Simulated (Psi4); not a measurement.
**C2H5AlN2 (SMILES C#[C][Al]([NH2])[NH2]): CCSD(T)/3-21G (sweep point 2)**

Aim: the energy change on altering one bond length of C2H5AlN2 at CCSD(T)/3-21G (sweep point 2), from 2 runs. 

The results are computed with Psi4 1.11.

### Step 1. The structure to begin with

C2H5AlN2 has 10 atoms, charge 0, and is taken as a singlet. SMILES: `C#[C][Al]([NH2])[NH2]`. The shape is that of a PBE0-D4/def2-TZVP optimisation.

Bond lengths: C1–C2 1.210 Å, C2–Al3 1.908 Å, Al3–N4 1.763 Å, Al3–N5 1.763 Å, C1–H6 1.067 Å, N4–H7 1.006 Å, N4–H8 1.006 Å, N5–H9 1.006 Å, N5–H10 1.006 Å. Some angles: C1–C2–Al3 180.0°, C2–Al3–N4 118.9°, C2–Al3–N5 118.9°, N4–Al3–N5 122.2°, C2–C1–H6 180.0°, Al3–N4–H7 126.4°, Al3–N4–H8 123.3°, Al3–N5–H9 123.3°, Al3–N5–H10 126.4°, H7–N4–H8 110.4°.

### Step 2. A single-point energy at CCSD(T)/3-21G (sweep point 2)

Contents of calc.in:

```
memory 1600 mb

molecule {
  0 1
  C     -2.368100     1.221100     0.873300
  C     -1.345900     0.693600     0.497800
  Al     0.265700    -0.138000    -0.094200
  N      0.247600    -1.861100    -0.467000
  N      1.722400     0.842900    -0.249900
  H     -3.269100     1.686000     1.204200
  H      1.027400    -2.410800    -0.785900
  H     -0.574800    -2.435200    -0.383700
  H      1.750000     1.827100    -0.041300
  H      2.627700     0.523400    -0.550300
  symmetry c1
}

set {
  basis           3-21G
  puream          true
  scf_type        pk
  num_frozen_docc 9
}

energy('ccsd(t)')
```

The run is started by

```console
$ psi4 -n 1 calc.in calc.out
```

calc.out:

```text
[...]
  Running in c1 symmetry.
[...]
  Nuclear repulsion =  183.107231259528220
[...]
  Multiplicity = 1
[...]
  Nalpha       = 22
  Nbeta        = 22
[...]
    Number of basis functions: 59
[...]
   @RHF iter   1:  -426.98295521069406   -1.47900e+00   1.02442e-02 ADIIS/DIIS
[...]
   @RHF iter  12:  -427.15097602009371   -2.33058e-12   2.98365e-09 DIIS
[...]
    Orbital Energies [Eh]
    ---------------------
    Doubly Occupied:
       1A    -58.054527     2A    -15.423067     3A    -15.423047
       4A    -11.168387     5A    -11.142644     6A     -4.853515
       7A     -3.159358     8A     -3.157612     9A     -3.157466
      10A     -1.089372    11A     -1.077598    12A     -1.005230
      13A     -0.717718    14A     -0.625325    15A     -0.612723
      16A     -0.611968    17A     -0.517701    18A     -0.515214
      19A     -0.408411    20A     -0.387041    21A     -0.380698
      22A     -0.363329
[...]
  @RHF Final Energy:  -427.15097602009371
   => Energetics <=
    Nuclear Repulsion Energy =            183.1072312595282199
    One-Electron Energy =                -952.8125122912182405
    Two-Electron Energy =                 342.5543050115962842
    Total Energy =                       -427.1509760200937080
[...]
 Multipole Moments:
 ------------------------------------------------------------------------------------
     Multipole            Electronic (a.u.)      Nuclear  (a.u.)        Total (a.u.)
 ------------------------------------------------------------------------------------
 L = 1.  Multiply by 2.5417464519 to convert [e a0] to [Debye]
 Dipole X            :         -1.3230755            1.5795629            0.2564874
 Dipole Y            :          0.6823132           -0.8146563           -0.1323431
 Dipole Z            :          0.4861766           -0.5806698           -0.0944932
 Magnitude           :                                                    0.3036930
[...]
      * MP2 total energy                      = -427.570868645987730
[...]
      * CCSD total energy                     = -427.599568457940734
[...]
      * CCSD(T) total energy                  = -427.613070853788827
[...]
```

Wall time 24 s (1 thread of Intel Xeon at 2.50GHz (Skylake/Cascade Lake), shared host); peak memory 0.24 GiB.

### Step 3. The distorted shape, same level

Contents of c2h5aln2.dat:

```
memory 1600 MB

molecule m {
  0 1
  C     -2.572519     1.326589     0.948392
  C     -1.345900     0.693600     0.497800
  Al     0.265700    -0.138000    -0.094200
  N      0.247600    -1.861100    -0.467000
  N      1.722400     0.842900    -0.249900
  H     -3.473519     1.791489     1.279292
  H      1.027400    -2.410800    -0.785900
  H     -0.574800    -2.435200    -0.383700
  H      1.750000     1.827100    -0.041300
  H      2.627700     0.523400    -0.550300
  symmetry c1
}

set basis 3-21G
set reference rhf
set puream true
set scf_type pk
set num_frozen_docc 9

energy_value, wavefunction = energy("ccsd(t)", return_wfn=True)
print_variables()
```

The run is started by

```console
$ psi4 c2h5aln2.dat c2h5aln2.out -n 1
```

c2h5aln2.out:

```text
[...]
  Running in c1 symmetry.
[...]
  Nuclear repulsion =  178.587798335301386
[...]
  Multiplicity = 1
[...]
  Nalpha       = 22
  Nbeta        = 22
[...]
    Number of basis functions: 59
[...]
   @RHF iter   1:  -426.88459613105698   -1.72421e+00   1.03991e-02 DIIS/ADIIS
[...]
   @RHF iter  13:  -427.06246866785318   -3.41061e-13   2.84443e-09 DIIS
[...]
    Orbital Energies [Eh]
    ---------------------
    Doubly Occupied:
       1A    -58.063708     2A    -15.425704     3A    -15.425677
       4A    -11.229382     5A    -11.203316     6A     -4.862274
       7A     -3.168088     8A     -3.166696     9A     -3.166210
      10A     -1.091716    11A     -1.079919    12A     -0.929913
      13A     -0.739231    14A     -0.625522    15A     -0.614198
      16A     -0.611003    17A     -0.520158    18A     -0.519235
      19A     -0.405512    20A     -0.365759    21A     -0.341066
      22A     -0.339999
[...]
  @RHF Final Energy:  -427.06246866785318
   => Energetics <=
    Nuclear Repulsion Energy =            178.5877983353013860
    One-Electron Energy =                -943.5119645644186903
    Two-Electron Energy =                 337.8616975612641227
    Total Energy =                       -427.0624686678531816
[...]
 Multipole Moments:
 ------------------------------------------------------------------------------------
     Multipole            Electronic (a.u.)      Nuclear  (a.u.)        Total (a.u.)
 ------------------------------------------------------------------------------------
 L = 1.  Multiply by 2.5417464519 to convert [e a0] to [Debye]
 Dipole X            :         -1.2360777            1.5067262            0.2706486
 Dipole Y            :          0.6374169           -0.7770694           -0.1396525
 Dipole Z            :          0.4542136           -0.5539137           -0.0997001
 Magnitude           :                                                    0.3204584
[...]
      * MP2 total energy                      = -427.522674297820686
[...]
      * CCSD total energy                     = -427.542469840891272
[...]
      * CCSD(T) total energy                  = -427.560714886113715
[...]
```

It took 27 s on 1 thread of Intel Xeon at 2.50GHz (Skylake/Cascade Lake), shared host; peak memory 0.24 GiB.

### Step 4. Outcome

At CCSD(T)/3-21G (sweep point 2), 9 core orbitals frozen:

| quantity | value |
| --- | --- |
| first shape: total energy | -427.61307 Eh |
| first shape: HOMO energy (Hartree–Fock orbitals) | -9.89 eV |
| first shape: LUMO energy (Hartree–Fock orbitals) | 3.51 eV |
| first shape: HOMO–LUMO gap (Hartree–Fock orbitals) | 13.40 eV |
| first shape: correlation energy (9 core orbitals frozen) | -462.1 mEh |
| first shape: (T) correction | -13.50 mEh |
| first shape: T1 diagnostic | 0.016 |
| distorted shape: total energy | -427.56071 Eh |
| distorted shape: HOMO energy (Hartree–Fock orbitals) | -9.25 eV |
| distorted shape: LUMO energy (Hartree–Fock orbitals) | 2.84 eV |
| distorted shape: HOMO–LUMO gap (Hartree–Fock orbitals) | 12.09 eV |
| distorted shape: correlation energy (9 core orbitals frozen) | -498.2 mEh |
| distorted shape: (T) correction | -18.25 mEh |
| distorted shape: T1 diagnostic | 0.018 |
| energy change with the C1–C2 bond stretched from 1.210 to 1.452 Å | 1.425 eV |

What this shows: With the C1–C2 bond stretched from 1.210 to 1.452 Å the energy rises by 1.42 eV (33 kcal/mol). The first shape isn't relaxed at this level, so the change isn't measured from a minimum. The triples (first shape) make up 2.9 % of the correlation energy. The triples (distorted shape) make up 3.7 % of the correlation energy.
